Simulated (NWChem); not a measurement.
# C3H3F3O (SMILES O=CCC(F)(F)F): levels of theory compared

We compute a comparison of 4 runs (HF/STO-3G, HF/3-21G, B3LYP/6-31G*) of C3H3F3O. 

The results are computed with NWChem 7.3.0.

**1. Starting point**

The species is C3H3F3O (10 atoms), meant as a singlet with charge 0. SMILES: `O=CCC(F)(F)F`. The coordinates come from a PBE0-D4/def2-TZVP relaxation. This is one conformer, not always the lowest.

Bond lengths: O1–C2 1.195 Å, C2–C3 1.507 Å, C3–C4 1.508 Å, C4–F5 1.344 Å, C4–F6 1.333 Å, C4–F7 1.333 Å, C2–H8 1.111 Å, C3–H9 1.095 Å, C3–H10 1.095 Å. Some angles: O1–C2–C3 125.5°, C2–C3–C4 115.7°, C3–C4–F5 109.8°, C3–C4–F6 112.1°, C3–C4–F7 112.1°, F5–C4–F6 107.2°, F5–C4–F7 107.2°, F6–C4–F7 108.2°, O1–C2–H8 121.2°, C3–C2–H8 113.3°.

**2. Energy and gradient at HF/STO-3G (run 1)**

c3h3f3o.nw reads:

```
START c3h3f3o
TITLE "C3H3F3O hf"
memory stack 880 mb heap 220 mb global 1100 mb
GEOMETRY units angstroms noautosym nocenter noautoz
   O     -1.140000    -1.717100     0.304500
   C     -0.348300    -1.070400     0.923600
   C      0.331700     0.182600     0.435000
   C     -0.044400     0.630300    -0.955000
   F      0.625900     1.752100    -1.269200
   F     -1.344600     0.905600    -1.058100
   F      0.262100    -0.283500    -1.875900
   H     -0.044400    -1.362400     1.951500
   H      1.414800     0.028800     0.471700
   H      0.112200     0.994800     1.135200
END
BASIS "ao basis" spherical bse
   O library STO-3G
   C library STO-3G
   F library STO-3G
   H library STO-3G
END
SCF
   thresh 1e-08
   maxiter 80
   noprint "final vectors analysis"
END
TASK scf gradient
```

Command:

```
$ nwchem c3h3f3o.nw > c3h3f3o.out
```

Output:

```text
[...]
  functions       =    38
[...]
  wavefunction    = RHF
[...]
         Total SCF energy =   -481.898325064423
      One-electron energy =  -1331.310667423886
      Two-electron energy =    517.865015338292
 Nuclear repulsion energy =    331.547327021171
        Time for solution =      2.8s
[...]
                         RHF ENERGY GRADIENTS
    atom               coordinates                        gradient
                 x          y          z           x          y          z
   1 O      -2.154288  -3.244848   0.575422    0.032840   0.025404   0.027761
   2 C      -0.658192  -2.022763   1.745351   -0.018762   0.000364  -0.037728
   3 C       0.626822   0.345064   0.822031   -0.031482  -0.011739  -0.044730
   4 C      -0.083904   1.191094  -1.804688   -0.004718  -0.005496  -0.001162
   5 F       1.182779   3.310989  -2.398440   -0.023468  -0.037978   0.009120
   6 F      -2.540926   1.711336  -1.999519    0.053670  -0.009205   0.001921
   7 F       0.495297  -0.535737  -3.544937   -0.012188   0.039511   0.035414
   8 H      -0.083904  -2.574563   3.687800   -0.000043  -0.003164   0.004578
   9 H       2.673584   0.054424   0.891384    0.004753  -0.000858   0.001047
  10 H       0.212027   1.879899   2.145217   -0.000602   0.003161   0.003779
[...]
```

Run time: 3.9 s. Hardware: 1 thread of AMD EPYC 9R45 (Zen 5), shared host; peak memory 0.099 GiB.

**3. Energy and forces at HF/3-21G (run 2)**

c3h3f3o.nw reads:

```
start c3h3f3o
memory stack 880 mb heap 220 mb global 1100 mb
charge 0

geometry units angstroms noautosym nocenter noautoz
  O    -1.140000   -1.717100    0.304500
  C    -0.348300   -1.070400    0.923600
  C     0.331700    0.182600    0.435000
  C    -0.044400    0.630300   -0.955000
  F     0.625900    1.752100   -1.269200
  F    -1.344600    0.905600   -1.058100
  F     0.262100   -0.283500   -1.875900
  H    -0.044400   -1.362400    1.951500
  H     1.414800    0.028800    0.471700
  H     0.112200    0.994800    1.135200
end

basis spherical bse
  * library 3-21G
end

scf
  thresh 1e-08
  maxiter 80
end

task scf gradient
```

Command:

```
$ nwchem c3h3f3o.nw > c3h3f3o.out
```

Output:

```text
[...]
  functions       =    69
[...]
  wavefunction    = RHF
[...]
         Total SCF energy =   -485.863963735813
      One-electron energy =  -1331.359609684396
      Two-electron energy =    513.948318927412
 Nuclear repulsion energy =    331.547327021171
        Time for solution =      3.1s
[...]
                         RHF ENERGY GRADIENTS
    atom               coordinates                        gradient
                 x          y          z           x          y          z
   1 O      -2.154288  -3.244848   0.575422    0.010651   0.007637   0.009877
   2 C      -0.658192  -2.022763   1.745351   -0.012351  -0.003127  -0.019934
   3 C       0.626822   0.345064   0.822031   -0.009073  -0.008576  -0.005402
   4 C      -0.083904   1.191094  -1.804688   -0.004781   0.006054  -0.018068
   5 F       1.182779   3.310989  -2.398440   -0.006334  -0.009182   0.000918
   6 F      -2.540926   1.711336  -1.999519    0.014495  -0.002033  -0.000006
   7 F       0.495297  -0.535737  -3.544937   -0.003209   0.011045   0.008986
   8 H      -0.083904  -2.574563   3.687800    0.003222  -0.006004   0.015197
   9 H       2.673584   0.054424   0.891384    0.007659  -0.000870   0.002192
  10 H       0.212027   1.879899   2.145217   -0.000281   0.005055   0.006239
[...]
```

Run time: 4.2 s. Hardware: 1 thread of AMD EPYC 9R45 (Zen 5), shared host; peak memory 0.1 GiB.

Run 3 isn't shown in full; the table further down has it.

**4. Energy and forces at B3LYP/6-31G(d) (Cartesian functions) (run 4)**

c3h3f3o.xyz reads:

```xyz
10
C3H3F3O
O     -1.140000    -1.717100     0.304500
C     -0.348300    -1.070400     0.923600
C      0.331700     0.182600     0.435000
C     -0.044400     0.630300    -0.955000
F      0.625900     1.752100    -1.269200
F     -1.344600     0.905600    -1.058100
F      0.262100    -0.283500    -1.875900
H     -0.044400    -1.362400     1.951500
H      1.414800     0.028800     0.471700
H      0.112200     0.994800     1.135200
```

run.py reads:

```python
from ase.io import read
from ase.calculators.nwchem import NWChem

mol = read('c3h3f3o.xyz')

calc = NWChem(
    label='c3h3f3o',
    theory='dft',
    memory='2200 mb',
    basis='6-31G*',
    dft={'xc': 'b3lyp', 'mult': '1', 'grid': 'fine', 'convergence': 'energy 1e-08', 'iterations': '100', 'mulliken': None},
)
mol.calc = calc

forces = mol.get_forces()
print("Total energy (eV):", round(mol.get_potential_energy(), 6))
print("forces (eV/A):")
for s, f in zip(mol.symbols, forces):
    print(f"{s:2s} {f[0]:10.5f} {f[1]:10.5f} {f[2]:10.5f}")
print("dipole (e A):", mol.get_dipole_moment().round(4))
```

Command:

```
$ export ASE_NWCHEM_COMMAND="nwchem PREFIX.nwi > PREFIX.nwo"
$ python run.py
```

Output:

```text
Total energy (eV): -13356.9961
forces (eV/A):
O    -0.74876   -0.60899   -0.58961
C     0.52810    0.31285    0.58935
C     0.15020    0.13390    0.10269
C     0.07955   -0.00447    0.15720
F     0.32545    0.49453   -0.07986
F    -0.62894    0.08737    0.01800
F     0.14835   -0.48717   -0.37682
H     0.03816   -0.01193    0.09107
H     0.10356    0.00586    0.01882
H     0.00427    0.07811    0.06916
dipole (e A): [0.4072 0.174  0.548 ]
```

The calculator wrote c3h3f3o.nwi:

```
title "c3h3f3o"

permanent_dir c3h3f3o

scratch_dir c3h3f3o

start c3h3f3o

geometry units angstrom nocenter noautosym noautoz
  O  -1.1399999999999999e+00 -1.7171000000000001e+00 3.0449999999999999e-01
  C  -3.4830000000000000e-01 -1.0704000000000000e+00 9.2359999999999998e-01
  C  3.3169999999999999e-01 1.8260000000000001e-01 4.3500000000000000e-01
  C  -4.4400000000000002e-02 6.3029999999999997e-01 -9.5499999999999996e-01
  F  6.2590000000000001e-01 1.7521000000000000e+00 -1.2692000000000001e+00
  F  -1.3446000000000000e+00 9.0559999999999996e-01 -1.0581000000000000e+00
  F  2.6210000000000000e-01 -2.8349999999999997e-01 -1.8758999999999999e+00
  H  -4.4400000000000002e-02 -1.3624000000000001e+00 1.9515000000000000e+00
  H  1.4148000000000001e+00 2.8799999999999999e-02 4.7170000000000001e-01
  H  1.1219999999999999e-01 9.9480000000000002e-01 1.1352000000000000e+00
end

memory 2200 mb

basis noprint
   * library 6-31G*
end

dft
  xc b3lyp
  mult 1
  grid fine
  convergence energy 1e-08
  iterations 100
  mulliken
end

task dft gradient
```

c3h3f3o.nwo:

```text
Northwest Computational Chemistry Package (NWChem) 7.3.0
             --------------------------------------------------------

           Job information
           ---------------

    nwchem branch   = 7.3.0
    use scalapack   = T
    input           = c3h3f3o.nwi
    prefix          = c3h3f3o.
    data base       = c3h3f3o/c3h3f3o.db
    status          = startup
    nproc           =        1

           Memory information
           ------------------

[... 5 lines left out ...]
    hardfail = no
[... 109 lines left out ...]
  convergence criterion.
[... 43 lines left out ...]
          Spatial weights used:  Erf1
[... 32 lines left out ...]
 1-e energy   =   -1334.274942
[... 44 lines left out ...]
           Coulomb energy =      571.265408846436
[... 843 lines left out ...]
          Convergence on density requested:  1.00D-05
[... 29 lines left out ...]
          total energy or number of iterations.
[... 36 lines left out ...]
                 ----------------------------------------
                 |  Time  |  1-e(secs)   |  2-e(secs)   |
                 ----------------------------------------
                 |  CPU   |       0.01   |       2.55   |
                 ----------------------------------------
                 |  WALL  |       0.01   |       2.55   |
                 ----------------------------------------

 Task  times  cpu:       22.8s     wall:       22.8s
 Total times  cpu:       22.8s     wall:       22.8s
```

Wall time 24 s (1 thread of AMD EPYC 9R45 (Zen 5), shared host); peak memory 0.13 GiB.

**5. All runs side by side**

```
run                               level  iteration cap  module  energy (Eh)  dipole moment (D)  largest force (eV/Å)  wall time
  1                           HF/STO-3G             80     scf  -481.898325               2.59                 2.877      3.9 s
  2                            HF/3-21G             80     scf  -485.863964               4.34                 1.217      4.2 s
  3  B3LYP/6-31G* (spherical functions)            100     dft  -490.854669               3.38                 1.134       23 s
  4  B3LYP/6-31G* (Cartesian functions)            100     dft  -490.860557               3.38                 1.131       24 s
```

**6. What came out**

| quantity | value |
| --- | --- |
| run 4: total energy | -490.86056 Eh |
| run 4: dipole moment | 3.38 D |
| run 4: HOMO energy | -7.51 eV |
| run 4: LUMO energy | -1.05 eV |
| run 4: HOMO–LUMO gap | 6.45 eV |
| run 4: largest force on an atom | 1.131 eV/Å |

What this shows: The dipole moment (its size) runs from 2.59 D (HF/STO-3G) to 4.34 D (HF/3-21G). Over runs 2, 3, 4 the HOMO–LUMO gap runs from 6.45 eV (B3LYP/6-31G*) to 15.84 eV (HF/3-21G). The two ends differ in method and basis. In run 1 the basis is minimal, so the values are rough. All runs together took 55 s, the longest 24 s.
